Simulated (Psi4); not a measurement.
# PBE/def2-SVP run of GeSiH5Cl (SMILES [SiH3][GeH2][Cl])

Aim: the vertical singlet–triplet gap of GeSiH5Cl at PBE/def2-SVP, from 2 runs. Input form: a Python script.

The results are computed with Psi4 1.11.

### 1 The system as given

GeSiH5Cl: 8 atoms, total charge 0, spin state singlet. As SMILES, `[SiH3][GeH2][Cl]`. The shape is that of a PBE0-D4/def2-TZVP optimisation.

Bond lengths: Si1–Ge2 2.380 Å, Ge2–Cl3 2.169 Å, Si1–H4 1.487 Å, Si1–H5 1.484 Å, Si1–H6 1.484 Å, Ge2–H7 1.537 Å, Ge2–H8 1.537 Å. Some angles: Si1–Ge2–Cl3 106.5°, Si1–Ge2–H7 114.0°, Si1–Ge2–H8 114.0°, Cl3–Ge2–H7 106.1°, Cl3–Ge2–H8 106.1°, Ge2–Si1–H4 109.5°, Ge2–Si1–H5 108.9°, Ge2–Si1–H6 108.9°, H7–Ge2–H8 109.6°, H4–Si1–H5 109.7°.

### 2 Energy and gradient at PBE/def2-SVP

File calc.py:

```python
import psi4

psi4.set_memory('2200 MB')
psi4.set_num_threads(1)
psi4.set_output_file('run.log', False)

molecule = psi4.geometry("""
0 1
Si    -0.863600     0.827300    -0.302500
Ge     0.738300    -0.882000     0.118400
Cl     1.963100    -0.183700     1.766200
H     -1.744900     0.416200    -1.427300
H     -0.149800     2.078700    -0.658900
H     -1.678500     1.035600     0.920200
H      1.703100    -1.135200    -1.051200
H      0.124600    -2.213900     0.579200
symmetry c1
""")

psi4.set_options({
    'basis': 'def2-SVP',
    'puream': True,
    'e_convergence': 1e-09,
    'd_convergence': 1e-08,
    'scf_type': 'pk',
    'dft_radial_points': 99,
    'dft_spherical_points': 590,
})

energy_value = psi4.gradient('pbe', molecule=molecule)
print('gradient / Eh bohr^-1')
print(energy_value.np.round(6))
for k, v in sorted(psi4.core.scalar_variables().items()):
    print(f'{k:45s} {v:18.10f}')
```

Run with:

```
python calc.py
```

run.log:

```text
[...]
  Running in c1 symmetry.
[...]
  Nuclear repulsion =  338.365643184902012
[...]
  Multiplicity = 1
[...]
  Nalpha       = 34
  Nbeta        = 34
[...]
    Number of basis functions: 93
[...]
   @RKS iter   1: -2826.98263366872334   -1.64293e+00   2.69254e-02 DIIS/ADIIS
[...]
   @RKS iter  13: -2828.56432539765683   -1.13687e-11   1.75016e-09 DIIS
[...]
  @RKS Final Energy: -2828.56432539765683
   => Energetics <=
    Nuclear Repulsion Energy =            338.3656431849020123
    One-Electron Energy =               -4608.2818324709096487
    Two-Electron Energy =                1570.7160584216353527
    DFT Exchange-Correlation Energy =    -129.3641945332845182
    Empirical Dispersion Energy =           0.0000000000000000
    VV10 Nonlocal Energy =                  0.0000000000000000
    Total Energy =                      -2828.5643253976568303
[...]
 Multipole Moments:
 ------------------------------------------------------------------------------------
     Multipole            Electronic (a.u.)      Nuclear  (a.u.)        Total (a.u.)
 ------------------------------------------------------------------------------------
 L = 1.  Multiply by 2.5417464519 to convert [e a0] to [Debye]
 Dipole X            :          6.0557749           -6.5467643           -0.4909895
 Dipole Y            :         -6.8284628            6.7251019           -0.1033609
 Dipole Z            :          1.3500945           -1.8936689           -0.5435744
 Magnitude           :                                                    0.7397481
[...]
  -Total Gradient:
     Atom            X                  Y                   Z
    ------   -----------------  -----------------  -----------------
       1       -0.002445835591     0.002941624604    -0.000410619086
       2        0.002641915285    -0.000018983801     0.002544617364
       3       -0.004805106590    -0.003194490277    -0.006766005793
       4        0.004051571329     0.001481242858     0.004899360121
       5       -0.002903518600    -0.005515233839     0.001511170439
       6        0.003597259572    -0.001077746207    -0.005208948164
       7       -0.002598309928     0.000975696736     0.004323784950
       8        0.002455089997     0.004420260959    -0.000891900860
[...]
```

Standard output:

```text
gradient / Eh bohr^-1
[[-2.446e-03  2.942e-03 -4.110e-04]
 [ 2.642e-03 -1.900e-05  2.545e-03]
 [-4.805e-03 -3.194e-03 -6.766e-03]
 [ 4.052e-03  1.481e-03  4.899e-03]
 [-2.904e-03 -5.515e-03  1.511e-03]
 [ 3.597e-03 -1.078e-03 -5.209e-03]
 [-2.598e-03  9.760e-04  4.324e-03]
 [ 2.455e-03  4.420e-03 -8.920e-04]]
CURRENT ENERGY                                  -2828.5643253977
CURRENT REFERENCE ENERGY                        -2828.5643253977
DD SOLVATION ENERGY                                 0.0000000000
DFT FUNCTIONAL TOTAL ENERGY                     -2828.5643253977
DFT TOTAL ENERGY                                -2828.5643253977
DFT VV10 ENERGY                                     0.0000000000
DFT XC ENERGY                                    -129.3641945333
GRID ELECTRONS ALPHA                               34.0000008467
GRID ELECTRONS BETA                                34.0000008467
GRID ELECTRONS TOTAL                               68.0000016933
NUCLEAR REPULSION ENERGY                          338.3656431849
ONE-ELECTRON ENERGY                             -4608.2818324709
PCM POLARIZATION ENERGY                             0.0000000000
PE ENERGY                                           0.0000000000
SCF ITERATION ENERGY                            -2828.5643253977
SCF ITERATIONS                                     13.0000000000
SCF TOTAL ENERGY                                -2828.5643253977
TWO-ELECTRON ENERGY                              1570.7160584216
XC GRID RADIAL POINTS                              99.0000000000
XC GRID SPHERICAL POINTS                          590.0000000000
XC GRID TOTAL POINTS                           440796.0000000000
```

Run time: 25 s. Hardware: 1 thread of AMD EPYC 7R43 (Zen 3), shared host; peak memory 1.2 GiB.

### 3 The triplet: a single-point energy at UPBE/def2-SVP

File job.py:

```python
import psi4

psi4.set_memory(2200000000)
psi4.set_num_threads(1)
psi4.set_output_file('run.log', False)

m = psi4.geometry("""
0 3
Si
Ge 1 2.380115
Cl 2 2.168641 1 106.45352
H 1 1.486899 2 109.51976 3 -179.98792
H 1 1.484093 4 109.66627 2 119.47902
H 1 1.484064 5 110.09646 4 -120.75593
H 2 1.537177 3 106.06311 1 121.71892
H 2 1.53718 7 109.63006 3 -114.10528
symmetry c1
""")

options = {'basis': 'def2-SVP', 'reference': 'uks', 'puream': True, 'e_convergence': 1e-09, 'd_convergence': 1e-08, 'scf_type': 'pk', 'dft_radial_points': 99, 'dft_spherical_points': 590, 'maxiter': 100}
psi4.set_options(options)

e_tot = psi4.energy('pbe')
print(f'pbe energy: {e_tot:.10f} Eh')
```

Run with:

```
python job.py
```

run.log:

```text
[...]
  Running in c1 symmetry.
[...]
  Nuclear repulsion =  338.365620269073418
[...]
  Multiplicity = 3
[...]
  Nalpha       = 35
  Nbeta        = 33
[...]
    Number of basis functions: 93
[...]
   @UKS iter   1: -2826.59371989491547   -1.25401e+00   2.74632e-02 DIIS/ADIIS
[...]
   @UKS iter  16: -2828.37022016109950   -2.09184e-11   5.99679e-09 DIIS
[...]
   @S^2 Observed:                2.001843586E+00
[...]
    Orbital Energies [Eh]
    ---------------------
    Alpha Occupied:
       1A   -397.030093     2A   -100.643787     3A    -65.436789
       4A    -49.164175     5A    -43.791976     6A    -43.790582
       7A    -43.790034     8A     -9.180620     9A     -7.009508
      10A     -7.005253    11A     -6.999532    12A     -5.986099
      13A     -5.090955    14A     -4.206894    15A     -4.202739
      16A     -4.200827    17A     -3.509267    18A     -3.503721
      19A     -3.502971    20A     -1.112292    21A     -1.111752
      22A     -1.109607    23A     -1.106621    24A     -1.106196
      25A     -0.757334    26A     -0.544146    27A     -0.478597
      28A     -0.355099    29A     -0.348627    30A     -0.331738
      31A     -0.326101    32A     -0.324670    33A     -0.283284
      34A     -0.278465    35A     -0.064563
[...]
  @UKS Final Energy: -2828.37022016109950
   => Energetics <=
    Nuclear Repulsion Energy =            338.3656202690734176
    One-Electron Energy =               -4607.7921289943769807
    Two-Electron Energy =                1570.3863357070251823
    DFT Exchange-Correlation Energy =    -129.3300471428209448
    Empirical Dispersion Energy =           0.0000000000000000
    VV10 Nonlocal Energy =                  0.0000000000000000
    Total Energy =                      -2828.3702201610994962
  UHF NO Occupations:
  HONO-2 :   33  A 1.9997072
  HONO-1 :   34  A 1.0000000
[...]
 Multipole Moments:
 ------------------------------------------------------------------------------------
     Multipole            Electronic (a.u.)      Nuclear  (a.u.)        Total (a.u.)
 ------------------------------------------------------------------------------------
 L = 1.  Multiply by 2.5417464519 to convert [e a0] to [Debye]
 Dipole X            :          0.0008314           -0.0007666            0.0000648
 Dipole Y            :         -0.1956296            0.2711652            0.0755356
 Dipole Z            :          9.2674310           -9.5707669           -0.3033358
 Magnitude           :                                                    0.3125992
[...]
```

On the terminal:

```text
pbe energy: -2828.3702201611 Eh
```

Run time: 33 s. Hardware: 1 thread of AMD EPYC 7R43 (Zen 3), shared host; peak memory 1.2 GiB.

### 4 Results

At PBE/def2-SVP:

| quantity | value |
| --- | --- |
| singlet: total energy | -2828.56433 Eh |
| singlet: dipole moment | 1.88 D |
| singlet: HOMO energy | -6.78 eV |
| singlet: LUMO energy | -1.31 eV |
| singlet: HOMO–LUMO gap | 5.47 eV |
| singlet: largest force on an atom | 0.457 eV/Å |
| triplet: total energy | -2828.37022 Eh |
| triplet: dipole moment | 0.79 D |
| triplet: HOMO energy (highest over α and β) | -1.76 eV |
| triplet: ⟨S²⟩ | 2.002 |
| vertical energy of the triplet above the singlet | 5.282 eV |

What this shows: At this shape the triplet lies 5.28 eV (122 kcal/mol) above the singlet. The largest force (singlet) is 0.46 eV/Å: the shape isn't a stationary point for this species at this level.
